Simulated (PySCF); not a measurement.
**CH7BFP: core binding energies at several levels of theory**

How much do the core binding energies of CH7BFP (`FC[BH2-][PH3+]`) depend on the level of theory, and what does each level cost?

Computed with PySCF 2.14.0, with density-fitted response routines of our own, on a single molecule in the gas phase. Atoms count from 0, in the outputs and in this text.

## 1. Starting geometry

11 atoms, charge 0, multiplicity 1; geometry from: GFN2-xTB. The atoms were then displaced at random by about 0.01 Å, so the start is not that level's minimum.

Bonds of the start (Å): F0–C1 1.45, C1–B2 1.64, B2–P3 1.98, C1–H4 1.10, C1–H5 1.09, B2–H6 1.18, B2–H7 1.20, P3–H8 1.37, P3–H9 1.35, P3–H10 1.37.

## 2. Relaxing the molecule at PBE0-D3(BJ)/def2-SVP

The job: settings as JSON, then the geometry in Å.

```
{"job": {"xc": "PBE0", "basis": "def2-SVP", "d3": "d3bj", "grid": 1, "shake": 0.01, "kind": "geom"}, "charge": 0, "multiplicity": 1}
F     -0.421350    -1.653620    -0.063150
C     -1.315270    -0.557920     0.253260
B     -0.446980     0.829320     0.168830
P      1.340010     0.132330    -0.302100
H     -2.130480    -0.629020    -0.475000
H     -1.708340    -0.790250     1.241850
H     -0.733050     1.569330    -0.700430
H     -0.274040     1.396090     1.215030
H      1.923620    -0.762250     0.562960
H      2.360930     1.010340    -0.448190
H      1.443070    -0.570180    -1.468730
```

Started as:

```
> OMP_NUM_THREADS=1 python probes_run.py task.json out
```

The driver reads the jobs from task.json and runs them one after another.

The log of the run:

```text
step   0  E = -507.78477875  max force = 0.034807
step   1  E = -507.79109706  max force = 0.008039
step   2  E = -507.79150080  max force = 0.001737
step   3  E = -507.79152563  max force = 0.000640
step   4  E = -507.79153851  max force = 0.000509
step   5  E = -507.79156303  max force = 0.002020
step   6  E = -507.79168642  max force = 0.006577
step   7  E = -507.78964322  max force = 0.017486
step   8  E = -507.79184511  max force = 0.012742
step   9  E = -507.79218344  max force = 0.009638
step  10  E = -507.79271833  max force = 0.007076
step  11  E = -507.79301354  max force = 0.008639
step  12  E = -507.79399864  max force = 0.001859
step  13  E = -507.79407749  max force = 0.001094
step  14  E = -507.79410099  max force = 0.000585
step  15  E = -507.79411534  max force = 0.000295
optimisation converged
```

It took 45 s on 1 thread of Arm Neoverse V1, shared host; peak memory 0.39 GiB.

Relaxation path: (the energy doesn't fall at every step)

```csv
step,energy from step 0 (eV),largest force component (eV/Å)
0,0.0000,1.7898
1,-0.1719,0.4134
2,-0.1829,0.0893
3,-0.1836,0.0329
4,-0.1839,0.0262
5,-0.1846,0.1039
6,-0.1880,0.3382
7,-0.1324,0.8992
8,-0.1923,0.6552
9,-0.2015,0.4956
10,-0.2160,0.3639
11,-0.2241,0.4442
12,-0.2509,0.0956
13,-0.2530,0.0563
14,-0.2537,0.0301
15,-0.2541,0.0152
```

Close pairs (by a distance rule), those that changed most:

| bond | before (Å) | after (Å) | change (Å) |
| --- | --- | --- | --- |
| P3–H9 | 1.354 | 1.414 | +0.060 |
| F0–C1 | 1.449 | 1.402 | -0.047 |
| P3–H10 | 1.366 | 1.413 | +0.047 |
| B2–H6 | 1.177 | 1.224 | +0.047 |
| P3–H8 | 1.374 | 1.418 | +0.044 |
| B2–P3 | 1.975 | 1.943 | -0.032 |
| C1–B2 | 1.639 | 1.609 | -0.030 |
| B2–H7 | 1.202 | 1.222 | +0.020 |

The next job starts from the end point, and lists it.

```csv
at the end point,value
point group (found at 0.08 Å tolerance),C1
"rotational constants (GHz, main isotopes)","9.993, 3.366, 2.760"
dipole moment (D),3.67
```

## 3. Core holes by ΔSCF: SCAN, X2C

The job: settings as JSON, then the geometry in Å.

```
{"job": {"kind": "xps"}, "charge": 0, "multiplicity": 1}
F     -0.826176    -1.593284    -0.761538
C     -1.287547    -0.682730     0.199079
B     -0.494453     0.710942     0.069869
P      1.377033     0.235515    -0.145280
H     -2.369756    -0.539967     0.035302
H     -1.171435    -1.169159     1.184760
H     -0.693820     1.323452    -0.970533
H     -0.520771     1.429350     1.058656
H      1.994972    -0.599576     0.819847
H      2.294310     1.311611    -0.170094
H      1.735080    -0.442319    -1.332197
```

Level: delta-SCF UKS SCAN, pcX-2 on the ionised atom, pcseg-1 elsewhere, spin-free X2C.

The log of the run:

```text
ground state, core basis on atom 0 (F), 126 functions
  cycle   1  E = -509.07428665  |g| = 5.92e-01
  cycle   2  E = -508.98348768  |g| = 9.68e-01
  cycle   3  E = -509.14844749  |g| = 1.06e-01
  cycle   4  E = -509.15054237  |g| = 4.54e-02
  cycle   5  E = -509.15107526  |g| = 8.33e-03
  cycle   6  E = -509.15108708  |g| = 3.03e-03
  cycle   7  E = -509.15108976  |g| = 8.89e-04
  cycle   8  E = -509.15108962  |g| = 1.20e-04
  E(ground) = -509.17411984 Eh
hole in F 1s of atom 0
  cycle   1  E = -482.83621800  |g| = 2.58e+00
  cycle   2  E = -482.52630777  |g| = 2.25e+00
  cycle   3  E = -483.63231194  |g| = 4.50e-01
  cycle   4  E = -483.69214936  |g| = 2.51e-01
  cycle   5  E = -483.72860473  |g| = 4.30e-02
  cycle   6  E = -483.72945834  |g| = 1.02e-02
  cycle   7  E = -483.72951349  |g| = 3.30e-03
  cycle   8  E = -483.72952092  |g| = 9.51e-04
  cycle   9  E = -483.72951964  |g| = 2.60e-04
  E(ion) = -483.75858846 Eh   <S^2> = 0.7572   hole on atom = 1.000   binding energy = 691.592 eV
ground state, core basis on atom 1 (C), 126 functions
  cycle   1  E = -509.10799883  |g| = 7.54e-02
  cycle   2  E = -509.10717257  |g| = 8.83e-02
  cycle   3  E = -509.10829185  |g| = 2.51e-02
  cycle   4  E = -509.10839058  |g| = 5.04e-03
  cycle   5  E = -509.10839732  |g| = 5.94e-04
  cycle   6  E = -509.10839767  |g| = 8.32e-05
  E(ground) = -509.12893336 Eh
hole in C 1s of atom 1
  cycle   1  E = -497.83232631  |g| = 1.50e+00
  cycle   2  E = -496.39694190  |g| = 2.18e+00
  cycle   3  E = -498.29555378  |g| = 4.43e-01
  cycle   4  E = -498.34828320  |g| = 3.19e-01
  cycle   5  E = -498.38358388  |g| = 1.02e-01
  cycle   6  E = -498.38671815  |g| = 2.11e-02
  cycle   7  E = -498.38699547  |g| = 7.40e-03
  cycle   8  E = -498.38703850  |g| = 2.71e-03
  cycle   9  E = -498.38704512  |g| = 1.44e-03
  cycle  10  E = -498.38704724  |g| = 4.34e-04
  E(ion) = -498.40793475 Eh   <S^2> = 0.7716   hole on atom = 1.000   binding energy = 291.733 eV
ground state, core basis on atom 2 (B), 126 functions
  cycle   1  E = -509.09788195  |g| = 4.98e-02
  cycle   2  E = -509.09779267  |g| = 2.95e-02
  cycle   3  E = -509.09797498  |g| = 1.62e-02
  cycle   4  E = -509.09805835  |g| = 1.83e-03
  cycle   5  E = -509.09805717  |g| = 8.58e-04
  cycle   6  E = -509.09805776  |g| = 1.09e-04
  E(ground) = -509.12020411 Eh
hole in B 1s of atom 2
  cycle   1  E = -501.54524542  |g| = 1.18e+00
  cycle   2  E = -500.94084725  |g| = 1.49e+00
  cycle   3  E = -501.92308129  |g| = 2.95e-01
  cycle   4  E = -501.95471244  |g| = 1.92e-01
  cycle   5  E = -501.96629253  |g| = 3.92e-02
  cycle   6  E = -501.96694261  |g| = 8.73e-03
  cycle   7  E = -501.96698856  |g| = 5.04e-03
  cycle   8  E = -501.96700799  |g| = 1.79e-03
  cycle   9  E = -501.96701245  |g| = 8.53e-04
  cycle  10  E = -501.96701252  |g| = 3.25e-04
  E(ion) = -501.99068584 Eh   <S^2> = 0.7734   hole on atom = 1.000   binding energy = 194.004 eV
ground state, core basis on atom 3 (P), 137 functions
  cycle   1  E = -509.22087859  |g| = 3.39e-01
  cycle   2  E = -509.22085365  |g| = 3.09e-02
  cycle   3  E = -509.22068296  |g| = 3.91e-02
  cycle   4  E = -509.22112663  |g| = 5.66e-03
  cycle   5  E = -509.22113182  |g| = 3.19e-03
  cycle   6  E = -509.22113284  |g| = 1.48e-04
  E(ground) = -509.21192280 Eh
hole in P 1s of atom 3
  cycle   1  E = -429.00214134  |g| = 4.72e+00
  cycle   2  E = -426.52680054  |g| = 2.98e+00
  cycle   3  E = -423.33310762  |g| = 2.84e+00
  cycle   4  E = -430.01965733  |g| = 4.75e-01
  cycle   5  E = -430.04356441  |g| = 4.39e-01
  cycle   6  E = -430.13440365  |g| = 8.90e-02
  cycle   7  E = -430.13700509  |g| = 4.05e-02
  cycle   8  E = -430.13765002  |g| = 4.98e-03
  cycle   9  E = -430.13766379  |g| = 2.14e-03
  cycle  10  E = -430.13766678  |g| = 8.00e-04
  cycle  11  E = -430.13766754  |g| = 2.30e-04
  E(ion) = -430.12970310 Eh   <S^2> = 0.7520   hole on atom = 1.000   binding energy = 2151.937 eV
hole in P 2p of atom 3
  cycle   1  E = -503.73917678  |g| = 1.39e+00
  cycle   2  E = -502.30654146  |g| = 1.91e+00
  cycle   3  E = -503.91791842  |g| = 5.77e-01
  cycle   4  E = -504.10944725  |g| = 1.58e-01
  cycle   5  E = -504.11503006  |g| = 8.96e-02
  cycle   6  E = -504.11899156  |g| = 3.43e-02
  cycle   7  E = -504.11938545  |g| = 1.26e-02
  cycle   8  E = -504.11946355  |g| = 2.63e-03
  cycle   9  E = -504.11946898  |g| = 9.49e-04
  cycle  10  E = -504.11946842  |g| = 4.27e-04
  E(ion) = -504.11992220 Eh   <S^2> = 0.7533   hole on atom = 1.002   binding energy = 138.560 eV
  2p3/2 = 138.340 eV   2p1/2 = 139.233 eV
```

Run time: 23 s. Hardware: 1 thread of Arm Neoverse V1, shared host; peak memory 0.5 GiB.

The holes in one table. −ε is the ground-state orbital energy:

```csv
hole,stands for,environment,ΔSCF (eV; 2p as the shell's mean),−ε (eV),⟨S²⟩
F1s on F0,F0,fluorine on an sp3 carbon,691.59,665.7,0.757
C1s on C1,C1,sp3 CH2 bonded to B and F,291.73,274.5,0.772
B1s on B2,B2,"boron bonded to C, P, 2 H",194.00,178.6,0.773
P1s on P3,P3,"phosphorus bonded to B, 3 H",2151.94,2094.4,0.752
P2p on P3,P3,"phosphorus bonded to B, 3 H",138.64,127.3,0.753
```

With the spin-orbit splitting: P3 2p3/2 138.34, 2p1/2 139.23 eV. The table gives each 2p level as the mean over the whole 2p shell (two parts 2p3/2, one part 2p1/2), which differs a little from the single hole in the log.

## 4. Core holes by ΔSCF: B3LYP, X2C

Same as in step 3 but for these lines:

```diff
@@ -1,2 +1,2 @@
-{"job": {"kind": "xps"}, "charge": 0, "multiplicity": 1}
+{"job": {"kind": "xps", "xc": "B3LYP"}, "charge": 0, "multiplicity": 1}
 F     -0.826176    -1.593284    -0.761538
```

Level: delta-SCF UKS B3LYP, pcX-2 on the ionised atom, pcseg-1 elsewhere, spin-free X2C.

The log of the run:

```text
ground state, core basis on atom 0 (F), 126 functions
  cycle   1  E = -509.16299965  |g| = 5.56e-01
  cycle   2  E = -509.11955846  |g| = 8.02e-01
  cycle   3  E = -509.22993428  |g| = 8.90e-02
  cycle   4  E = -509.23158327  |g| = 3.20e-02
  cycle   5  E = -509.23184306  |g| = 5.93e-03
  cycle   6  E = -509.23184892  |g| = 1.91e-03
  cycle   7  E = -509.23185038  |g| = 2.07e-04
  E(ground) = -509.23216215 Eh
hole in F 1s of atom 0
  cycle   1  E = -482.92697676  |g| = 2.60e+00
  cycle   2  E = -482.85540812  |g| = 2.16e+00
  cycle   3  E = -483.79322194  |g| = 3.13e-01
  cycle   4  E = -483.81697964  |g| = 1.36e-01
  cycle   5  E = -483.82746757  |g| = 2.11e-02
  cycle   6  E = -483.82766314  |g| = 4.42e-03
  cycle   7  E = -483.82767383  |g| = 1.19e-03
  cycle   8  E = -483.82767579  |g| = 3.03e-04
  E(ion) = -483.82784592 Eh   <S^2> = 0.7549   hole on atom = 1.000   binding energy = 691.287 eV
ground state, core basis on atom 1 (C), 126 functions
  cycle   1  E = -509.18267058  |g| = 5.81e-02
  cycle   2  E = -509.18222640  |g| = 6.67e-02
  cycle   3  E = -509.18294298  |g| = 1.38e-02
  cycle   4  E = -509.18297362  |g| = 2.34e-03
  cycle   5  E = -509.18297543  |g| = 2.24e-04
  E(ground) = -509.18318719 Eh
hole in C 1s of atom 1
  cycle   1  E = -497.91011858  |g| = 1.50e+00
  cycle   2  E = -497.14659060  |g| = 1.92e+00
  cycle   3  E = -498.41553329  |g| = 3.39e-01
  cycle   4  E = -498.44935699  |g| = 1.79e-01
  cycle   5  E = -498.45906031  |g| = 3.78e-02
  cycle   6  E = -498.45962035  |g| = 7.42e-03
  cycle   7  E = -498.45965790  |g| = 2.38e-03
  cycle   8  E = -498.45966369  |g| = 1.03e-03
  cycle   9  E = -498.45966484  |g| = 3.13e-04
  E(ion) = -498.45990434 Eh   <S^2> = 0.7612   hole on atom = 1.000   binding energy = 291.795 eV
ground state, core basis on atom 2 (B), 126 functions
  cycle   1  E = -509.17459661  |g| = 3.43e-02
  cycle   2  E = -509.17458240  |g| = 1.89e-02
  cycle   3  E = -509.17461854  |g| = 1.41e-02
  cycle   4  E = -509.17465086  |g| = 2.01e-03
  cycle   5  E = -509.17465154  |g| = 2.28e-04
  E(ground) = -509.17487025 Eh
hole in B 1s of atom 2
  cycle   1  E = -501.60589512  |g| = 1.18e+00
  cycle   2  E = -501.19093364  |g| = 1.37e+00
  cycle   3  E = -502.00563609  |g| = 2.46e-01
  cycle   4  E = -502.03139590  |g| = 1.22e-01
  cycle   5  E = -502.03607256  |g| = 2.78e-02
  cycle   6  E = -502.03638943  |g| = 5.00e-03
  cycle   7  E = -502.03640506  |g| = 1.62e-03
  cycle   8  E = -502.03640723  |g| = 6.30e-04
  cycle   9  E = -502.03640713  |g| = 2.76e-04
  E(ion) = -502.03658426 Eh   <S^2> = 0.7596   hole on atom = 1.000   binding energy = 194.243 eV
ground state, core basis on atom 3 (P), 137 functions
  cycle   1  E = -509.27742783  |g| = 1.93e-01
  cycle   2  E = -509.27753548  |g| = 3.69e-02
  cycle   3  E = -509.27757863  |g| = 2.06e-02
  cycle   4  E = -509.27763833  |g| = 5.08e-03
  cycle   5  E = -509.27764300  |g| = 1.13e-03
  cycle   6  E = -509.27764263  |g| = 8.40e-05
  E(ground) = -509.27789841 Eh
hole in P 1s of atom 3
  cycle   1  E = -429.12741332  |g| = 4.76e+00
  cycle   2  E = -428.90798374  |g| = 2.34e+00
  cycle   3  E = -429.71734500  |g| = 9.50e-01
  cycle   4  E = -430.22715578  |g| = 2.28e-01
  cycle   5  E = -430.25364864  |g| = 9.23e-02
  cycle   6  E = -430.25722592  |g| = 2.72e-02
  cycle   7  E = -430.25746931  |g| = 1.01e-02
  cycle   8  E = -430.25750768  |g| = 1.67e-03
  cycle   9  E = -430.25750854  |g| = 3.55e-04
  E(ion) = -430.25774759 Eh   <S^2> = 0.7517   hole on atom = 1.000   binding energy = 2150.248 eV
hole in P 2p of atom 3
  cycle   1  E = -503.81947126  |g| = 1.37e+00
  cycle   2  E = -503.56033159  |g| = 1.28e+00
  cycle   3  E = -504.13514136  |g| = 2.84e-01
  cycle   4  E = -504.18605982  |g| = 8.96e-02
  cycle   5  E = -504.18957213  |g| = 4.91e-02
  cycle   6  E = -504.19059629  |g| = 1.04e-02
  cycle   7  E = -504.19063316  |g| = 2.56e-03
  cycle   8  E = -504.19063617  |g| = 6.13e-04
  cycle   9  E = -504.19063587  |g| = 1.92e-04
  E(ion) = -504.19086518 Eh   <S^2> = 0.7522   hole on atom = 1.002   binding energy = 138.425 eV
  2p3/2 = 138.196 eV   2p1/2 = 139.081 eV
```

Run time: 23 s. Hardware: 1 thread of Arm Neoverse V1, shared host; peak memory 0.48 GiB.

The holes in one table. −ε is the ground-state orbital energy:

```csv
hole,stands for,environment,ΔSCF (eV; 2p as the shell's mean),−ε (eV),⟨S²⟩
F1s on F0,F0,fluorine on an sp3 carbon,691.29,671.1,0.755
C1s on C1,C1,sp3 CH2 bonded to B and F,291.80,277.8,0.761
B1s on B2,B2,"boron bonded to C, P, 2 H",194.24,182.2,0.760
P1s on P3,P3,"phosphorus bonded to B, 3 H",2150.25,2103.9,0.752
P2p on P3,P3,"phosphorus bonded to B, 3 H",138.49,129.7,0.752
```

With the spin-orbit splitting: P3 2p3/2 138.20, 2p1/2 139.08 eV. The table gives each 2p level as the mean over the whole 2p shell (two parts 2p3/2, one part 2p1/2), which differs a little from the single hole in the log.

## 5. Core holes by ΔSCF: PBE0, X2C

Same as in step 4 but for these lines:

```diff
@@ -1,2 +1,2 @@
-{"job": {"kind": "xps", "xc": "B3LYP"}, "charge": 0, "multiplicity": 1}
+{"job": {"kind": "xps", "xc": "PBE0"}, "charge": 0, "multiplicity": 1}
 F     -0.826176    -1.593284    -0.761538
```

Method: delta-SCF UKS PBE0, pcX-2 on the ionised atom, pcseg-1 elsewhere, spin-free X2C.

The log of the run:

```text
ground state, core basis on atom 0 (F), 126 functions
  cycle   1  E = -508.82259096  |g| = 5.19e-01
  cycle   2  E = -508.80120181  |g| = 6.89e-01
  cycle   3  E = -508.88296574  |g| = 7.53e-02
  cycle   4  E = -508.88412861  |g| = 2.83e-02
  cycle   5  E = -508.88432839  |g| = 4.64e-03
  cycle   6  E = -508.88433411  |g| = 1.46e-03
  cycle   7  E = -508.88433445  |g| = 2.21e-04
  E(ground) = -508.88453328 Eh
hole in F 1s of atom 0
  cycle   1  E = -482.59802800  |g| = 2.60e+00
  cycle   2  E = -482.64315283  |g| = 2.04e+00
  cycle   3  E = -483.47687376  |g| = 2.76e-01
  cycle   4  E = -483.49587202  |g| = 1.04e-01
  cycle   5  E = -483.50202982  |g| = 1.71e-02
  cycle   6  E = -483.50216253  |g| = 3.36e-03
  cycle   7  E = -483.50216835  |g| = 1.01e-03
  cycle   8  E = -483.50216963  |g| = 3.03e-04
  E(ion) = -483.50223188 Eh   <S^2> = 0.7555   hole on atom = 1.000   binding energy = 690.688 eV
ground state, core basis on atom 1 (C), 126 functions
  cycle   1  E = -508.83506266  |g| = 7.87e-02
  cycle   2  E = -508.83447635  |g| = 8.11e-02
  cycle   3  E = -508.83548880  |g| = 1.89e-02
  cycle   4  E = -508.83554740  |g| = 1.18e-03
  cycle   5  E = -508.83554781  |g| = 1.92e-04
  E(ground) = -508.83563268 Eh
hole in C 1s of atom 1
  cycle   1  E = -497.58362750  |g| = 1.50e+00
  cycle   2  E = -497.02043182  |g| = 1.77e+00
  cycle   3  E = -498.08829255  |g| = 3.45e-01
  cycle   4  E = -498.12138161  |g| = 1.85e-01
  cycle   5  E = -498.13209027  |g| = 2.70e-02
  cycle   6  E = -498.13241627  |g| = 5.77e-03
  cycle   7  E = -498.13244329  |g| = 2.34e-03
  cycle   8  E = -498.13245120  |g| = 1.10e-03
  cycle   9  E = -498.13245340  |g| = 3.15e-04
  E(ion) = -498.13255074 Eh   <S^2> = 0.7651   hole on atom = 1.000   binding energy = 291.246 eV
ground state, core basis on atom 2 (B), 126 functions
  cycle   1  E = -508.82686150  |g| = 4.68e-02
  cycle   2  E = -508.82685772  |g| = 1.79e-02
  cycle   3  E = -508.82687592  |g| = 1.62e-02
  cycle   4  E = -508.82692598  |g| = 2.17e-03
  cycle   5  E = -508.82692814  |g| = 1.94e-04
  E(ground) = -508.82703379 Eh
hole in B 1s of atom 2
  cycle   1  E = -501.28495945  |g| = 1.18e+00
  cycle   2  E = -500.98806377  |g| = 1.26e+00
  cycle   3  E = -501.68506987  |g| = 2.36e-01
  cycle   4  E = -501.70988756  |g| = 1.05e-01
  cycle   5  E = -501.71338358  |g| = 2.40e-02
  cycle   6  E = -501.71362241  |g| = 4.18e-03
  cycle   7  E = -501.71363468  |g| = 1.63e-03
  cycle   8  E = -501.71363825  |g| = 6.90e-04
  cycle   9  E = -501.71363905  |g| = 2.57e-04
  E(ion) = -501.71371704 Eh   <S^2> = 0.7642   hole on atom = 1.000   binding energy = 193.563 eV
ground state, core basis on atom 3 (P), 137 functions
  cycle   1  E = -508.92929791  |g| = 2.42e-01
  cycle   2  E = -508.92937215  |g| = 2.70e-02
  cycle   3  E = -508.92937920  |g| = 1.84e-02
  cycle   4  E = -508.92943221  |g| = 5.16e-03
  cycle   5  E = -508.92943777  |g| = 7.58e-04
  cycle   6  E = -508.92943649  |g| = 7.12e-05
  E(ground) = -508.92956789 Eh
hole in P 1s of atom 3
  cycle   1  E = -428.80733992  |g| = 4.76e+00
  cycle   2  E = -428.96028855  |g| = 2.10e+00
  cycle   3  E = -429.61237740  |g| = 7.52e-01
  cycle   4  E = -429.91543772  |g| = 1.89e-01
  cycle   5  E = -429.93433527  |g| = 7.55e-02
  cycle   6  E = -429.93662768  |g| = 1.80e-02
  cycle   7  E = -429.93673032  |g| = 6.29e-03
  cycle   8  E = -429.93674668  |g| = 1.01e-03
  cycle   9  E = -429.93674769  |g| = 2.95e-04
  E(ion) = -429.93689161 Eh   <S^2> = 0.7518   hole on atom = 1.000   binding energy = 2149.500 eV
hole in P 2p of atom 3
  cycle   1  E = -503.48196537  |g| = 1.37e+00
  cycle   2  E = -503.37058573  |g| = 1.14e+00
  cycle   3  E = -503.81383607  |g| = 2.38e-01
  cycle   4  E = -503.84921970  |g| = 7.23e-02
  cycle   5  E = -503.85152279  |g| = 3.92e-02
  cycle   6  E = -503.85215089  |g| = 7.22e-03
  cycle   7  E = -503.85216953  |g| = 1.84e-03
  cycle   8  E = -503.85217185  |g| = 5.03e-04
  cycle   9  E = -503.85217216  |g| = 1.66e-04
  E(ion) = -503.85229701 Eh   <S^2> = 0.7525   hole on atom = 1.002   binding energy = 138.160 eV
  2p3/2 = 137.928 eV   2p1/2 = 138.810 eV
```

Run time: 22 s. Hardware: 1 thread of Arm Neoverse V1, shared host; peak memory 0.48 GiB.

The holes in one table. −ε is the ground-state orbital energy:

```csv
hole,stands for,environment,ΔSCF (eV; 2p as the shell's mean),−ε (eV),⟨S²⟩
F1s on F0,F0,fluorine on an sp3 carbon,690.69,673.5,0.756
C1s on C1,C1,sp3 CH2 bonded to B and F,291.25,279.2,0.765
B1s on B2,B2,"boron bonded to C, P, 2 H",193.56,183.1,0.764
P1s on P3,P3,"phosphorus bonded to B, 3 H",2149.50,2108.1,0.752
P2p on P3,P3,"phosphorus bonded to B, 3 H",138.22,130.6,0.753
```

With the spin-orbit splitting: P3 2p3/2 137.93, 2p1/2 138.81 eV. The table gives each 2p level as the mean over the whole 2p shell (two parts 2p3/2, one part 2p1/2), which differs a little from the single hole in the log.

(Part 1 of 3 ends here.)
